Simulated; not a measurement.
**CH5BS2: vertical spin-state energies, by script**

The task is vertical spin-state energies, for CH5BS2. SMILES: CB(S)S.

Program: the Python package of the program. Level of theory: CAM-B3LYP/def2-TZVPP. These are calculated values, not measurements.

## 1. The structure

Bond lengths: C1–B2 1.557 Å, B2–S3 1.856 Å, B2–S4 1.818 Å, C1–H5 1.089 Å, C1–H6 1.090 Å, C1–H7 1.156 Å, S3–H8 1.364 Å, S4–H9 1.414 Å. Angles: C1–B2–S3 117.8°, C1–B2–S4 123.0°, S3–B2–S4 119.1°, B2–C1–H5 113.3°, B2–C1–H6 113.2°, B2–C1–H7 108.9°, H5–C1–H6 110.2°, H5–C1–H7 105.1°, H6–C1–H7 105.6°, B2–S3–H8 94.4°, B2–S4–H9 96.7°.

The script reads ch5bs2.xyz:

```xyz
9

C     0.16560    0.73190   -0.86900
B    -0.05660   -0.27580    0.29660
S     1.26110   -1.54510    0.60700
S    -1.52230   -0.24070    1.37140
H     1.03010    1.37790   -0.72220
H     0.21570    0.25240   -1.84610
H    -0.73990    1.44830   -0.92120
H     0.73690   -2.45410   -0.26370
H    -1.00200    0.65890    2.33020
```

## 2. Script

The input, spin_ch5bs2.py:

```python
import warnings

import dft as az

BASIS = 'def2-TZVPP'
XC = 'CAM-B3LYP'


def main() -> None:
    warnings.simplefilter('ignore', az.DeckWarning)

    geometry = az.Crystal.molecule_from_extxyz('ch5bs2.xyz')

    calc = geometry.calculation().basis(gaussian=BASIS).functional(XC)
    found = {}
    for unpaired in [0, 2]:
        report = calc.spin('collinear', total=unpaired).run().report
        s = unpaired / 2
        found[unpaired] = report['free_energy_ev']
        print(f'2S+1 = {unpaired + 1}: E = {found[unpaired]:.5f} eV, <S^2> = {abs(report["mean_field"]["state"]["spin_squared"]):.3f} (pure state {s * (s + 1):.2f})')
    lowest = min(found, key=found.get)
    for unpaired, e in found.items():
        print(f'multiplicity {unpaired + 1}: {23.060548 * (e - found[lowest]):.1f} kcal/mol above the lowest')


if __name__ == '__main__':
    main()
```

## 3. What the engine is handed

The package turns the script's settings into the engine's input (first run):

```yaml
crystal:
  periodic: [false, false, false]
  atoms:
    - { symbol: C, position_ang: [0.1656, 0.7319, -0.869] }
    - { symbol: B, position_ang: [-0.0566, -0.2758, 0.2966] }
    - { symbol: S, position_ang: [1.2611, -1.5451, 0.607] }
    - { symbol: S, position_ang: [-1.5223, -0.2407, 1.3714] }
    - { symbol: H, position_ang: [1.0301, 1.3779, -0.7222] }
    - { symbol: H, position_ang: [0.2157, 0.2524, -1.8461] }
    - { symbol: H, position_ang: [-0.7399, 1.4483, -0.9212] }
    - { symbol: H, position_ang: [0.7369, -2.4541, -0.2637] }
    - { symbol: H, position_ang: [-1.002, 0.6589, 2.3302] }
basis:
  gaussian:
    orbitals: def2-TZVPP
hamiltonian:
  xc: cam_b3lyp
magnetization:
  spin_polarized: true
  initial_magnetization: 0.0
```

## 4. The run

Run with:

```
$ python spin_ch5bs2.py
```

Output:

```text
2S+1 = 1: E = -23466.85644 eV, <S^2> = 0.000 (pure state 0.00)
2S+1 = 3: E = -23463.88920 eV, <S^2> = 2.014 (pure state 2.00)
multiplicity 1: 0.0 kcal/mol above the lowest
multiplicity 3: 68.4 kcal/mol above the lowest
```

Run time: 48 s. Hardware: 1 thread of Arm Neoverse V2, shared host; peak memory 1 GiB.

## 5. What changed from run to run

The engine's inputs for the other runs:

Run 2, against run 1:

```diff
@@ -20 +20 @@
-  initial_magnetization: 0.0
+  initial_magnetization: 2.0
```

## 6. The runs side by side

From the records of these 2 runs:

| run | 2S+1 | energy from run 1 (eV) | <S²> | SCF cycles | CPU time (s) |
| --- | --- | --- | --- | --- | --- |
| 1 | 1 | 0.0000 | 0.00 | 17 | 12 |
| 2 | 3 | 2.9672 | 2.01 | 39 | 36 |

## 7. Results

| quantity | value |
| --- | --- |
| runs compared | 2 |
| lowest | run 1 (2S+1 = 1) |
| next above it by | 2.967 eV |

In words: In order: multiplicity 1 (+0.00 eV) and multiplicity 3 (+2.97 eV), all at the one geometry. The geometry is a force-field or estimated start, not a minimum of this method, and the basis set is short of its limit. All parts are taken at fixed geometry, without zero-point energy.
